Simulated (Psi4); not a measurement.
# CdH2 (SMILES [H][Cd][H]): QCISD(T)/def2-SVP (core potential)

Aim: the energy change on altering one bond length of CdH2 at QCISD(T)/def2-SVP (core potential), from 2 runs. 

Program for the calculation: Psi4 1.11.

2 further runs of the same task are left out: 1 that didn't finish, 1 set aside as unsound or not needed.

**1. The structure to begin with**

The species is CdH2 (3 atoms), meant as a singlet with charge 0. As SMILES, `[H][Cd][H]`. The shape comes from GFN2-xTB, which is rough for such elements, and wasn't checked as a minimum.

Bond lengths: Cd1–H2 1.657 Å, Cd1–H3 1.658 Å. Angles: H2–Cd1–H3 180.0°.

**2. A single-point energy at QCISD(T)/def2-SVP (core potential)**

input.in

```
memory 1600 MB

molecule m {
  0 1
  Cd     0.000260     0.000150     0.000510
  H     -0.017450    -0.021530     1.657160
  H      0.017190     0.021380    -1.657670
}

set {
  scf_type pk
  num_frozen_docc 0
}

energy('qcisd(t)/def2-SVP')
```

Run with:

```bash
psi4 -i input.in -o input.out -n 1
```

input.out, shortened:

```text
[...]
    !!!  WARNING: ECP capability is in beta. Please check occupations closely.  !!!
[...]
  Running in cs symmetry.
[...]
  Nuclear repulsion =   12.928998111972913
[...]
  Multiplicity = 1
[...]
  Nalpha       = 11
  Nbeta        = 11
[...]
    Number of basis functions: 41
[...]
   @RHF iter   1:  -167.93198604473665   -9.49248e-01   3.78325e-03 DIIS/ADIIS
[...]
   @RHF iter   9:  -167.94806407444483   -5.96856e-13   6.55673e-09 DIIS
[...]
    Orbital Energies [Eh]
    ---------------------
    Doubly Occupied:
       1Ap    -4.839015     1App   -3.200953     2Ap    -3.200953
       3Ap    -3.196868     4Ap    -0.772978     5Ap    -0.757456
       2App   -0.757456     6Ap    -0.750674     3App   -0.750674
       7Ap    -0.438721     8Ap    -0.387395
[...]
  @RHF Final Energy:  -167.94806407444483
   => Energetics <=
    Nuclear Repulsion Energy =             12.9289981119729127
    One-Electron Energy =                -323.6478429650949238
    Two-Electron Energy =                 142.7707807786771639
    Total Energy =                       -167.9480640744448294
[...]
 Multipole Moments:
 ------------------------------------------------------------------------------------
     Multipole            Electronic (a.u.)      Nuclear  (a.u.)        Total (a.u.)
 ------------------------------------------------------------------------------------
 L = 1.  Multiply by 2.5417464519 to convert [e a0] to [Debye]
 Dipole X            :         -0.0020424            0.0013761           -0.0006663
 Dipole Y            :          0.0037448           -0.0023383            0.0014065
 Dipole Z            :          0.0000000            0.0000000            0.0000000
 Magnitude           :                                                    0.0015563
[...]
      * MP2 total energy:                   -168.339247186396
[...]
      * MP3 total energy:                   -168.326585864077
[...]
      * QCISD total energy:                 -168.335970938468
[...]
```

It took 3.6 s on 1 thread of AMD EPYC 7B13 (Zen 3), shared host; peak memory 0.2 GiB.

**3. The distorted shape, same level**

cdh2.dat

```
memory 1600 mb

molecule {
  0 1
  Cd    -0.003126    -0.004096     0.332163
  H     -0.020836    -0.025776     1.988813
  H      0.017190     0.021380    -1.657670
}

set globals {
  scf_type pk
  num_frozen_docc 0
}

e, wfn = energy("qcisd(t)/def2-SVP", return_wfn=True)
```

Run with:

```bash
psi4 -n 1 cdh2.dat cdh2.out
```

cdh2.out, shortened:

```text
[...]
    !!!  WARNING: ECP capability is in beta. Please check occupations closely.  !!!
[...]
  Running in cs symmetry.
[...]
  Nuclear repulsion =   11.850806784624394
[...]
  Multiplicity = 1
[...]
  Nalpha       = 11
  Nbeta        = 11
[...]
    Number of basis functions: 41
[...]
   @RHF iter   1:  -167.91698260553133   -1.00494e+00   3.88082e-03 DIIS/ADIIS
[...]
   @RHF iter   9:  -167.93639880813367   -1.08571e-11   9.39227e-09 DIIS
[...]
    Orbital Energies [Eh]
    ---------------------
    Doubly Occupied:
       1Ap    -4.847309     2Ap    -3.210755     1App   -3.210755
       3Ap    -3.204614     4Ap    -0.771920     5Ap    -0.767734
       2App   -0.767734     6Ap    -0.759309     3App   -0.759309
       7Ap    -0.436872     8Ap    -0.367035
[...]
  @RHF Final Energy:  -167.93639880813367
   => Energetics <=
    Nuclear Repulsion Energy =             11.8508067846243943
    One-Electron Energy =                -321.3677223932619427
    Two-Electron Energy =                 141.5805168005038581
    Total Energy =                       -167.9363988081336743
[...]
 Multipole Moments:
 ------------------------------------------------------------------------------------
     Multipole            Electronic (a.u.)      Nuclear  (a.u.)        Total (a.u.)
 ------------------------------------------------------------------------------------
 L = 1.  Multiply by 2.5417464519 to convert [e a0] to [Debye]
 Dipole X            :          0.0109605           -0.0063788            0.0045817
 Dipole Y            :          0.8518227           -0.5092032            0.3426195
 Dipole Z            :          0.0000000            0.0000000            0.0000000
 Magnitude           :                                                    0.3426501
[...]
      * MP2 total energy:                   -168.321604770698
[...]
      * MP3 total energy:                   -168.310857893585
[...]
      * QCISD total energy:                 -168.321275702801
[...]
```

Run time: 3.6 s. Hardware: 1 thread of AMD EPYC 7B13 (Zen 3), shared host; peak memory 0.2 GiB.

**4. What came out**

Level: QCISD(T)/def2-SVP (core potential).

```
                                                          quantity          value
                                         first shape: total energy  -168.34394 Eh
                  first shape: HOMO energy (Hartree–Fock orbitals)      -10.54 eV
                  first shape: LUMO energy (Hartree–Fock orbitals)        1.46 eV
                first shape: HOMO–LUMO gap (Hartree–Fock orbitals)       12.00 eV
                                   first shape: correlation energy     -395.9 mEh
                                        first shape: T1 diagnostic          0.013
                                     distorted shape: total energy  -168.32934 Eh
              distorted shape: HOMO energy (Hartree–Fock orbitals)       -9.99 eV
              distorted shape: LUMO energy (Hartree–Fock orbitals)        1.35 eV
            distorted shape: HOMO–LUMO gap (Hartree–Fock orbitals)       11.34 eV
                               distorted shape: correlation energy     -392.9 mEh
                                    distorted shape: T1 diagnostic          0.015
energy change with the Cd1–H3 bond stretched from 1.658 to 1.990 Å       0.397 eV
```

With the Cd1–H3 bond stretched from 1.658 to 1.990 Å the energy rises by 0.40 eV (38.3 kJ/mol). The first shape isn't relaxed at this level, so the change isn't measured from a minimum.
